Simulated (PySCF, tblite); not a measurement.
# C6H6FN: changes of charge, electronic excitations, EPR parameters

Aim: compute the changes of charge, electronic excitations, EPR parameters of C6H6FN (`Nc1ccc(F)cc1`).

Programs: tblite 0.8.0 and PySCF 2.14.0, with routines of our own; each step states its level. All values are computed. Atoms count from 0.

## Step 1: The system as given

14 atoms, charge 0, multiplicity 1; geometry from: start built from the parent or by distance geometry.

## Step 2: Optimising the geometry with GFN2-xTB

What the job is given:

```
{"job": {"kind": "relax", "xc": "GFN2-xTB", "basis": "xTB"}, "charge": 0, "multiplicity": 1}
N      2.333800    -0.207900    -0.041100
C      0.892700    -0.063200    -0.037300
C      0.345100     1.177600    -0.104100
C     -1.049900     1.308900    -0.105500
C     -1.846300     0.152700     0.040800
F     -3.209500     0.281800     0.041100
C     -1.248800    -1.089700     0.110600
C      0.140800    -1.203000     0.104900
H      2.929500     0.369300     0.620000
H      2.724300    -0.880700    -0.708000
H      0.936600     2.075600    -0.203900
H     -1.575400     2.222500    -0.152200
H     -1.927100    -1.939200     0.225000
H      0.552700    -2.205800     0.165200
```

On the command line:

```
$ OMP_NUM_THREADS=1 python redox_run.py task.json out
```

The driver reads the jobs from task.json and runs them one after another.

The program printed:

```text
step      E/eV     max force
  0    -640.09001    3.714
  1    -640.32718    1.407
  2    -640.38436    0.527
  3    -640.40770    0.466
  4    -640.42607    0.455
  5    -640.43950    0.400
  6    -640.45151    0.382
  7    -640.47161    0.466
  8    -640.49692    0.676
  9    -640.52532    0.753
 10    -640.56056    0.574
 11    -640.59385    0.459
 12    -640.62740    0.546
 13    -640.65686    0.790
 14    -640.64642    1.388
 15    -640.69165    0.320
 16    -640.70196    0.275
 17    -640.72367    0.322
 18    -640.73046    0.252
 19    -640.73701    0.119
 20    -640.73919    0.133
 21    -640.74133    0.124
 22    -640.74270    0.129
 23    -640.74404    0.104
 24    -640.74502    0.072
 25    -640.74571    0.062
 26    -640.74607    0.051
 27    -640.74641    0.042
 28    -640.74682    0.050
 29    -640.74723    0.048
 30    -640.74752    0.034
 31    -640.74769    0.028
 32    -640.74785    0.028
 33    -640.74803    0.037
 34    -640.74826    0.043
 35    -640.74845    0.032
 36    -640.74856    0.021
 37    -640.74862    0.017
 38    -640.74868    0.025
 39    -640.74875    0.028
 40    -640.74883    0.023
 41    -640.74888    0.016
 42    -640.74891    0.013
 43    -640.74893    0.015
 44    -640.74897    0.014
 45    -640.74900    0.013
 46    -640.74903    0.014
 47    -640.74905    0.012
 48    -640.74907    0.009
```

The steps of the relaxation: (not every step is listed)

| step | energy from step 0 (eV) | largest force (eV/Å) |
| --- | --- | --- |
| 0 | 0.0000 | 3.7137 |
| 1 | -0.2372 | 1.4073 |
| 2 | -0.2944 | 0.5267 |
| 3 | -0.3177 | 0.4658 |
| 4 | -0.3361 | 0.4546 |
| 5 | -0.3495 | 0.4005 |
| 6 | -0.3615 | 0.3817 |
| 7 | -0.3816 | 0.4660 |
| 8 | -0.4069 | 0.6762 |
| 11 | -0.5038 | 0.4586 |
| 14 | -0.5564 | 1.3881 |
| 17 | -0.6337 | 0.3223 |
| 20 | -0.6492 | 0.1328 |
| 23 | -0.6540 | 0.1035 |
| 26 | -0.6561 | 0.0507 |
| 29 | -0.6572 | 0.0481 |
| 32 | -0.6578 | 0.0281 |
| 35 | -0.6584 | 0.0320 |
| 38 | -0.6587 | 0.0251 |
| 41 | -0.6589 | 0.0163 |
| 43 | -0.6589 | 0.0146 |
| 44 | -0.6590 | 0.0141 |
| 45 | -0.6590 | 0.0133 |
| 46 | -0.6590 | 0.0141 |
| 47 | -0.6590 | 0.0117 |
| 48 | -0.6591 | 0.0095 |

Distances of close pairs at the start and the end, largest changes first:

| bond | before (Å) | after (Å) | change (Å) |
| --- | --- | --- | --- |
| N0–C1 | 1.448 | 1.379 | -0.070 |
| N0–H8 | 1.061 | 1.007 | -0.054 |
| C1–C2 | 1.358 | 1.396 | +0.038 |
| C3–C4 | 1.412 | 1.383 | -0.029 |
| C1–C7 | 1.373 | 1.396 | +0.024 |
| C3–H11 | 1.055 | 1.078 | +0.023 |
| C2–C3 | 1.401 | 1.380 | -0.021 |
| N0–H9 | 1.025 | 1.007 | -0.018 |

The final coordinates are the input of the step that follows.

## Step 3: Vibrational analysis with GFN2-xTB

What the job is given:

```
{"job": {"kind": "ir", "xc": "GFN2-xTB", "basis": "xTB"}, "charge": 0, "multiplicity": 1}
N      2.293432    -0.207285    -0.192313
C      0.926553    -0.083766    -0.062963
C      0.324905     1.176239    -0.076376
C     -1.048611     1.302901    -0.024644
C     -1.825267     0.161039     0.042299
F     -3.174153     0.281731     0.097194
C     -1.259180    -1.100338     0.058956
C      0.115402    -1.218157     0.009140
H      2.841767     0.605766     0.034576
H      2.695840    -1.082614     0.099394
H      0.944893     2.058920    -0.131035
H     -1.518523     2.273527    -0.034164
H     -1.891485    -1.972409     0.112608
H      0.573071    -2.196499     0.022995
```

The program printed:

```text
mode    cm-1     km/mol
  1     141.7      0.62
  2     318.0      0.04
  3     354.5     14.42
  4     354.9      8.07
  5     389.7      4.85
  6     409.2      1.73
  7     429.9      1.48
  8     479.3     42.48
  9     534.2    355.00
 10     612.6      0.81
 11     657.2      4.00
 12     744.9     28.33
 13     801.6     64.80
 14     855.8      0.02
 15     878.2      7.04
 16     893.8      1.01
 17     909.6      0.00
 18    1012.8     11.39
 19    1025.7      3.70
 20    1126.6      2.96
 21    1165.8     18.15
 22    1210.0    165.48
 23    1265.3      0.31
 24    1325.7      7.14
 25    1339.9      8.40
 26    1431.5     11.56
 27    1483.7     42.79
 28    1515.6    303.19
 29    1586.2      0.00
 30    1620.2     46.36
 31    3080.4     33.42
 32    3083.3     24.76
 33    3108.7     31.01
 34    3110.4      8.45
 35    3466.5      3.41
 36    3520.5      1.27
ZPE 276.602  H(298)-E 296.963  G(298)-E 196.302 kJ/mol  S 337.62 J/(mol K)
```

Which atoms move in the most intense modes:

| cm⁻¹ | km/mol | atoms |
| --- | --- | --- |
| 479 | 42.5 | C4 28 %, C1 26 % |
| 534 | 355.0 | H8 33 %, H9 32 %, N0 22 % |
| 802 | 64.8 | H10 20 %, H13 20 %, H11 12 %, H12 12 % |
| 1210 | 165.5 | C4 30 %, H10 24 %, H13 24 % |
| 1484 | 42.8 | H8 23 %, H9 23 % |
| 1516 | 303.2 | H8 19 %, H9 18 %, C1 16 %, N0 15 % |
| 1620 | 46.4 | C2 20 %, C7 20 %, C3 17 %, C6 17 % |
| 3080 | 33.4 | H13 65 %, H10 24 % |

## Step 4: Geometry optimisation at PBE0-D3(BJ)/def2-SVP

The job, as its differences from that of step 3:

```diff
@@ -1,2 +1,2 @@
-{"job": {"kind": "ir", "xc": "GFN2-xTB", "basis": "xTB"}, "charge": 0, "multiplicity": 1}
+{"job": {"xc": "PBE0", "basis": "def2-SVP", "d3": "d3bj", "grid": 1, "kind": "geom"}, "charge": 0, "multiplicity": 1}
 N      2.293432    -0.207285    -0.192313
```

The program printed:

```text
step   0  E = -386.14083137  max force = 0.021028
step   1  E = -386.14220155  max force = 0.003685
step   2  E = -386.14223915  max force = 0.000274
step   3  E = -386.14223787  max force = 0.001274
step   4  E = -386.14224621  max force = 0.000751
step   5  E = -386.14225112  max force = 0.000103
optimisation converged
```

It took 47 s on 1 thread of Arm Neoverse V1, shared host; peak memory 0.62 GiB.

Relaxation path:

| step | energy from step 0 (eV) | largest force component (eV/Å) |
| --- | --- | --- |
| 0 | 0.0000 | 1.0813 |
| 1 | -0.0373 | 0.1895 |
| 2 | -0.0383 | 0.0141 |
| 3 | -0.0383 | 0.0655 |
| 4 | -0.0385 | 0.0386 |
| 5 | -0.0386 | 0.0053 |

Close pairs (by a distance rule), those that changed most:

| bond | before (Å) | after (Å) | change (Å) |
| --- | --- | --- | --- |
| C4–F5 | 1.355 | 1.337 | -0.018 |
| C3–H11 | 1.078 | 1.092 | +0.013 |
| C2–H10 | 1.080 | 1.093 | +0.013 |
| C6–H12 | 1.079 | 1.092 | +0.013 |
| C7–H13 | 1.080 | 1.093 | +0.013 |
| C2–C3 | 1.380 | 1.391 | +0.011 |
| C6–C7 | 1.381 | 1.391 | +0.011 |
| C1–C2 | 1.396 | 1.405 | +0.009 |

The next job starts from the end point, and lists it.

| at the end point | value |
| --- | --- |
| point group (found at 0.08 Å tolerance) | Cs |
| rotational constants (GHz, main isotopes) | 5.615, 1.451, 1.154 |
| dipole moment (D) | 3.10 |

## Step 5: Harmonic vibrations (C6H6FN): PBE0-D3(BJ)/def2-SVP

What the job is given:

```
{"job": {"xc": "PBE0", "basis": "def2-SVP", "d3": "d3bj", "grid": 2, "kind": "hessian"}, "charge": 0, "multiplicity": 1}
N      2.294896    -0.272748    -0.331318
C      0.933605    -0.110572    -0.137595
C      0.353575     1.168921    -0.116228
C     -1.020370     1.332577     0.028321
C     -1.833763     0.214235     0.152915
F     -3.154399     0.368851     0.294730
C     -1.290421    -1.063353     0.134060
C      0.083969    -1.222376    -0.010775
H      2.872512     0.519744    -0.083020
H      2.683793    -1.149572    -0.009914
H      0.991858     2.050537    -0.218058
H     -1.471045     2.326651     0.046927
H     -1.950546    -1.926963     0.234357
H      0.509299    -2.229226    -0.029702
```

The program printed:

```text
coarse grid: 12384 points
cycle   1  E = -386.0347123342  dE =  1.326e+00  |g| = 5.227e-01  |ddm| = 4.556e+00
cycle   2  E = -386.0226404341  dE =  1.207e-02  |g| = 6.078e-01  |ddm| = 1.179e+00
cycle   3  E = -386.0899806082  dE = -6.734e-02  |g| = 8.301e-02  |ddm| = 5.951e-01
cycle   4  E = -386.0914134604  dE = -1.433e-03  |g| = 3.644e-02  |ddm| = 1.328e-01
cycle   5  E = -386.0917471521  dE = -3.337e-04  |g| = 1.172e-02  |ddm| = 4.909e-02
cycle   6  E = -386.0917808238  dE = -3.367e-05  |g| = 2.622e-03  |ddm| = 1.649e-02
cycle   7  E = -386.0917825924  dE = -1.769e-06  |g| = 6.086e-04  |ddm| = 3.823e-03
final grid: 122080 points
cycle   8  E = -386.1422595731  dE = -2.836e-05  |g| = 8.039e-03  |ddm| = 3.801e-02
cycle   9  E = -386.1422526885  dE =  6.885e-06  |g| = 1.021e-02  |ddm| = 1.932e-02
cycle  10  E = -386.1422749061  dE = -2.222e-05  |g| = 1.174e-03  |ddm| = 1.142e-02
cycle  11  E = -386.1422751885  dE = -2.825e-07  |g| = 1.974e-04  |ddm| = 1.591e-03
cycle  12  E = -386.1422751946  dE = -6.090e-09  |g| = 1.275e-04  |ddm| = 3.510e-04
cycle  13  E = -386.1422751989  dE = -4.254e-09  |g| = 1.908e-05  |ddm| = 1.548e-04
cycle  14  E = -386.1422751990  dE = -9.209e-11  |g| = 5.309e-06  |ddm| = 2.694e-05
converged SCF energy = -386.1422751990

mode    cm-1
  1     154.9
  2     299.7
  3     337.3
  4     371.1
  5     430.7
  6     442.2
  7     466.4
  8     508.3
  9     545.4
 10     654.3
 11     722.0
 12     776.1
 13     815.2
 14     850.9
 15     881.8
 16     946.2
 17     963.3
 18    1021.6
 19    1074.1
 20    1129.0
 21    1163.4
 22    1286.5
 23    1305.8
 24    1360.7
 25    1400.8
 26    1489.5
 27    1578.5
 28    1635.4
 29    1676.0
 30    1723.5
 31    3202.5
 32    3202.9
 33    3234.3
 34    3234.6
 35    3617.1
 36    3726.1
ZPE 288.470  H(298)-E 308.220  G(298)-E 208.522 kJ/mol  S 334.39 J/(mol K)
```

Run time: 7.2 min. Hardware: 1 thread of Arm Neoverse V1, shared host; peak memory 2 GiB.

Zero-point energy 288.47 kJ/mol (xTB gave 276.60).

## Step 6: Single point (C6H6FN): wB97X-D3(BJ)/ma-def2-TZVP

Geometry: PBE0-D3(BJ)/def2-SVP.

The job, as its differences from that of step 5:

```diff
@@ -1,2 +1,2 @@
-{"job": {"xc": "PBE0", "basis": "def2-SVP", "d3": "d3bj", "grid": 2, "kind": "hessian"}, "charge": 0, "multiplicity": 1}
+{"job": {"kind": "sp", "xc": "wB97X", "basis": "ma-def2-TZVP", "d3": "d3bj", "grid": 2}, "charge": 0, "multiplicity": 1}
 N      2.294896    -0.272748    -0.331318
```

The program printed:

```text
coarse grid: 12384 points
cycle   1  E = -387.0842817948  dE =  1.793e+00  |g| = 5.386e-01  |ddm| = 4.080e+00
cycle   2  E = -387.1089955243  dE = -2.471e-02  |g| = 5.029e-01  |ddm| = 1.277e+00
cycle   3  E = -387.1446722217  dE = -3.568e-02  |g| = 6.623e-02  |ddm| = 4.310e-01
cycle   4  E = -387.1454639813  dE = -7.918e-04  |g| = 2.590e-02  |ddm| = 2.055e-01
cycle   5  E = -387.1456128763  dE = -1.489e-04  |g| = 6.895e-03  |ddm| = 4.952e-02
cycle   6  E = -387.1456242923  dE = -1.142e-05  |g| = 1.344e-03  |ddm| = 1.911e-02
cycle   7  E = -387.1456250991  dE = -8.068e-07  |g| = 5.655e-04  |ddm| = 5.955e-03
final grid: 122080 points
cycle   8  E = -387.1254484119  dE = -6.719e-05  |g| = 4.713e-03  |ddm| = 1.465e-01
cycle   9  E = -387.1254497223  dE = -1.310e-06  |g| = 4.067e-03  |ddm| = 1.450e-02
cycle  10  E = -387.1254518985  dE = -2.176e-06  |g| = 5.610e-04  |ddm| = 2.839e-03
cycle  11  E = -387.1254519495  dE = -5.104e-08  |g| = 2.281e-04  |ddm| = 1.454e-03
cycle  12  E = -387.1254519628  dE = -1.328e-08  |g| = 2.739e-05  |ddm| = 4.868e-04
cycle  13  E = -387.1254519633  dE = -4.561e-10  |g| = 1.251e-05  |ddm| = 1.931e-04
converged SCF energy = -387.1254519633
```

Wall time 33 s (1 thread of Arm Neoverse V1, shared host); peak memory 1.4 GiB.

The fields below are evaluated on a grid from the run's orbitals.

Frontier orbitals at wB97X/ma-def2-TZVP, with the share of their density that lies nearest to each atom:

| orbital | energy (eV) | lies on |
| --- | --- | --- |
| HOMO | -8.10 | N0 21 %; C4 19 %; C1 15 % |
| LUMO | 0.98 | H8, H9 about 30 % each; H10, H13 about 13 % each |

ELF in a plane through or near 14 of the atoms.

Ten even steps from '0' (0.00) to '9' (1.00):
```
0000000000000000000000000000
0000000000000000000000000000
0000000000000000000000000000
0000000000587200168510000000
0000000004999710599970000000
0000000002999831799970000000
0000037610598457489700000000
0000069960152748615101310000
0000169983278257378237730000
0000015637744410442475851000
0000015627733510444475851000
0000069983278257378237730000
0000169970151838525101310000
0000037610599457589700000000
0000000003999831799970000000
0000000004999710599970000000
0000000000587200168500000000
0000000000000000000000000000
0000000000000000000000000000
0000000000000000000000000000
```
The map spans 11.6 Å across and 9.5 Å up, centred on the molecule. Atoms in the plane (x, y in Å): N0 (-2.3, 0.0), C1 (-0.9, 0.0), C2 (-0.2, -1.2), C3 (1.2, -1.2), C4 (1.9, 0.0), F5 (3.2, 0.0), C6 (1.2, 1.2), C7 (-0.2, 1.2), H8 (-2.8, -0.8), H9 (-2.8, 0.8), H10 (-0.8, -2.2), H11 (1.7, -2.1), H12 (1.7, 2.1), H13 (-0.8, 2.2).

On the surface of density 0.002 e/bohr³ the electrostatic potential runs from -1.04 V near N0 to 2.02 V near H8.

## Step 7: Single point (C6H6FN+ (doublet)): wB97X-D3(BJ)/ma-def2-TZVP

Geometry: PBE0-D3(BJ)/def2-SVP, that of another charge or spin state.

The job, as its differences from that of step 6:

```diff
@@ -1,2 +1,2 @@
-{"job": {"kind": "sp", "xc": "wB97X", "basis": "ma-def2-TZVP", "d3": "d3bj", "grid": 2}, "charge": 0, "multiplicity": 1}
+{"job": {"kind": "sp", "xc": "wB97X", "basis": "ma-def2-TZVP", "d3": "d3bj", "grid": 2}, "charge": 1, "multiplicity": 2}
 N      2.294896    -0.272748    -0.331318
```

The program printed:

```text
final grid: 122080 points
cycle   1  E = -386.8210804543  dE = -2.040e-02  |g| = 1.674e-01  |ddm| = 5.572e-01
cycle   2  E = -386.8260508973  dE = -4.970e-03  |g| = 1.353e-01  |ddm| = 3.361e-01
cycle   3  E = -386.8339179690  dE = -7.867e-03  |g| = 2.114e-02  |ddm| = 1.334e-01
cycle   4  E = -386.8341774672  dE = -2.595e-04  |g| = 7.282e-03  |ddm| = 2.399e-02
cycle   5  E = -386.8343153294  dE = -1.379e-04  |g| = 3.555e-03  |ddm| = 3.029e-02
cycle   6  E = -386.8343548000  dE = -3.947e-05  |g| = 2.333e-03  |ddm| = 1.392e-02
cycle   7  E = -386.8343783372  dE = -2.354e-05  |g| = 1.237e-03  |ddm| = 1.174e-02
cycle   8  E = -386.8343865403  dE = -8.203e-06  |g| = 6.703e-04  |ddm| = 7.605e-03
cycle   9  E = -386.8343879930  dE = -1.453e-06  |g| = 3.155e-04  |ddm| = 2.906e-03
cycle  10  E = -386.8343883054  dE = -3.124e-07  |g| = 1.309e-04  |ddm| = 1.423e-03
cycle  11  E = -386.8343883612  dE = -5.575e-08  |g| = 4.472e-05  |ddm| = 5.552e-04
cycle  12  E = -386.8343883673  dE = -6.100e-09  |g| = 3.126e-05  |ddm| = 1.226e-04
converged SCF energy = -386.8343883673
```

Wall time 51 s (1 thread of Arm Neoverse V1, shared host); peak memory 1.6 GiB.

## Step 8: Relaxing the molecule with GFN2-xTB

This step treats C₆H₆FN+ (doublet), labelled `N[C]1C=CC(=[F+])C=C1` (the label fixes atoms and charge, not where charge and spin sit).

What the job is given:

```
{"job": {"kind": "relax", "xc": "GFN2-xTB", "basis": "xTB"}, "charge": 1, "multiplicity": 2}
N      2.311100    -0.278900    -0.336600
C      0.922900    -0.101900    -0.160600
C      0.371000     1.161300    -0.113000
C     -1.022900     1.347200     0.007700
C     -1.837000     0.210400     0.164300
F     -3.165400     0.367100     0.286000
C     -1.290000    -1.057500     0.123100
C      0.095400    -1.213400    -0.005800
H      2.881500     0.512900    -0.084200
H      2.674400    -1.152300    -0.004600
H      0.984900     2.046600    -0.224900
H     -1.479500     2.319900     0.046800
H     -1.961700    -1.924600     0.251000
H      0.516700    -2.231100    -0.038600
```

The program printed:

```text
step      E/eV     max force
  0    -627.50245    3.310
  1    -627.74297    1.767
  2    -627.81115    1.094
  3    -627.86822    0.951
  4    -627.91951    0.549
  5    -627.93682    0.367
  6    -627.94526    0.290
  7    -627.95091    0.207
  8    -627.95320    0.154
  9    -627.95442    0.107
 10    -627.95548    0.097
 11    -627.95664    0.091
 12    -627.95766    0.083
 13    -627.95845    0.064
 14    -627.95907    0.075
 15    -627.95974    0.074
 16    -627.96043    0.073
 17    -627.96095    0.060
 18    -627.96125    0.035
 19    -627.96142    0.038
 20    -627.96158    0.035
 21    -627.96177    0.042
 22    -627.96201    0.048
 23    -627.96229    0.049
 24    -627.96257    0.042
 25    -627.96282    0.035
 26    -627.96304    0.037
 27    -627.96324    0.034
 28    -627.96343    0.037
 29    -627.96360    0.035
 30    -627.96373    0.031
 31    -627.96384    0.029
 32    -627.96394    0.028
 33    -627.96405    0.026
 34    -627.96417    0.027
 35    -627.96427    0.028
 36    -627.96432    0.018
 37    -627.96435    0.014
 38    -627.96437    0.013
 39    -627.96439    0.013
 40    -627.96440    0.010
```

Along the way: (not every step is listed)

| step | energy from step 0 (eV) | largest force (eV/Å) |
| --- | --- | --- |
| 0 | 0.0000 | 3.3100 |
| 1 | -0.2405 | 1.7674 |
| 2 | -0.3087 | 1.0938 |
| 3 | -0.3658 | 0.9513 |
| 4 | -0.4171 | 0.5493 |
| 5 | -0.4344 | 0.3671 |
| 6 | -0.4428 | 0.2895 |
| 7 | -0.4485 | 0.2074 |
| 8 | -0.4508 | 0.1545 |
| 10 | -0.4530 | 0.0967 |
| 12 | -0.4552 | 0.0831 |
| 14 | -0.4566 | 0.0752 |
| 16 | -0.4580 | 0.0729 |
| 18 | -0.4588 | 0.0346 |
| 20 | -0.4591 | 0.0352 |
| 22 | -0.4596 | 0.0476 |
| 24 | -0.4601 | 0.0423 |
| 26 | -0.4606 | 0.0371 |
| 28 | -0.4610 | 0.0369 |
| 30 | -0.4613 | 0.0310 |
| 32 | -0.4615 | 0.0282 |
| 34 | -0.4617 | 0.0269 |
| 35 | -0.4618 | 0.0285 |
| 36 | -0.4619 | 0.0178 |
| 37 | -0.4619 | 0.0136 |
| 38 | -0.4619 | 0.0125 |
| 39 | -0.4619 | 0.0133 |
| 40 | -0.4620 | 0.0095 |

Close pairs (by a distance rule), those that changed most:

| bond | before (Å) | after (Å) | change (Å) |
| --- | --- | --- | --- |
| N0–C1 | 1.410 | 1.326 | -0.085 |
| C1–C2 | 1.379 | 1.429 | +0.049 |
| C2–C3 | 1.411 | 1.366 | -0.045 |
| C1–C7 | 1.394 | 1.429 | +0.034 |
| C6–C7 | 1.400 | 1.366 | -0.034 |
| C4–F5 | 1.343 | 1.311 | -0.032 |
| C4–C6 | 1.381 | 1.407 | +0.026 |
| C6–H12 | 1.104 | 1.080 | -0.025 |

The final coordinates are the input of the step that follows.

## Step 9: Infrared spectrum with GFN2-xTB

What the job is given:

```
{"job": {"kind": "ir", "xc": "GFN2-xTB", "basis": "xTB"}, "charge": 1, "multiplicity": 2}
N      2.243133    -0.260496    -0.169281
C      0.929740    -0.107946    -0.073886
C      0.350411     1.197865    -0.078389
C     -1.003007     1.354184     0.020021
C     -1.817997     0.212081     0.125318
F     -3.116645     0.363372     0.219609
C     -1.279305    -1.087825     0.132223
C      0.074016    -1.246736     0.034578
H      2.858045     0.539727    -0.245647
H      2.664781    -1.180590    -0.166022
H      0.996699     2.058686    -0.160365
H     -1.463497     2.330622     0.019108
H     -1.945866    -1.933164     0.214737
H      0.511098    -2.234020     0.038364
```

The program printed:

```text
mode    cm-1     km/mol
  1     115.6      0.52
  2     286.2      8.05
  3     330.5      0.13
  4     340.3      0.00
  5     410.6     11.41
  6     425.3      5.29
  7     473.1      4.23
  8     522.1      0.01
  9     594.9      0.50
 10     610.6    251.85
 11     684.8      4.52
 12     752.9      7.64
 13     803.7      0.01
 14     837.8     91.74
 15     869.0      4.98
 16     915.1      2.23
 17     917.8      0.05
 18     955.2      9.65
 19     976.2      2.79
 20    1114.8     13.14
 21    1151.1      5.31
 22    1234.9      4.34
 23    1247.2     49.86
 24    1334.6     11.10
 25    1366.5    155.36
 26    1419.5      9.57
 27    1422.0     48.67
 28    1466.9      0.01
 29    1515.2    357.27
 30    1592.9      6.55
 31    3095.1      0.89
 32    3096.9      2.34
 33    3107.9     18.02
 34    3109.4      7.98
 35    3390.1    236.12
 36    3443.2     70.33
ZPE 274.721  H(298)-E 295.073  G(298)-E 194.209 kJ/mol  S 338.30 J/(mol K)
```

Which atoms move in the most intense modes:

| cm⁻¹ | km/mol | atoms |
| --- | --- | --- |
| 611 | 251.8 | H9 39 %, H8 39 %, N0 21 % |
| 838 | 91.7 | H13 20 %, H10 19 %, H12 11 %, H11 10 % |
| 1247 | 49.9 | C4 22 %, H13 18 %, H10 17 %, F5 10 % |
| 1366 | 155.4 | C4 23 %, H8 21 %, H9 21 %, C1 13 % |
| 1422 | 48.7 | C4 20 %, H9 18 %, H8 18 % |
| 1515 | 357.3 | C1 44 %, N0 30 % |
| 3390 | 236.1 | H9 49 %, H8 48 % |
| 3443 | 70.3 | H8 46 %, H9 45 % |

(Continued in part 2 of 3.)
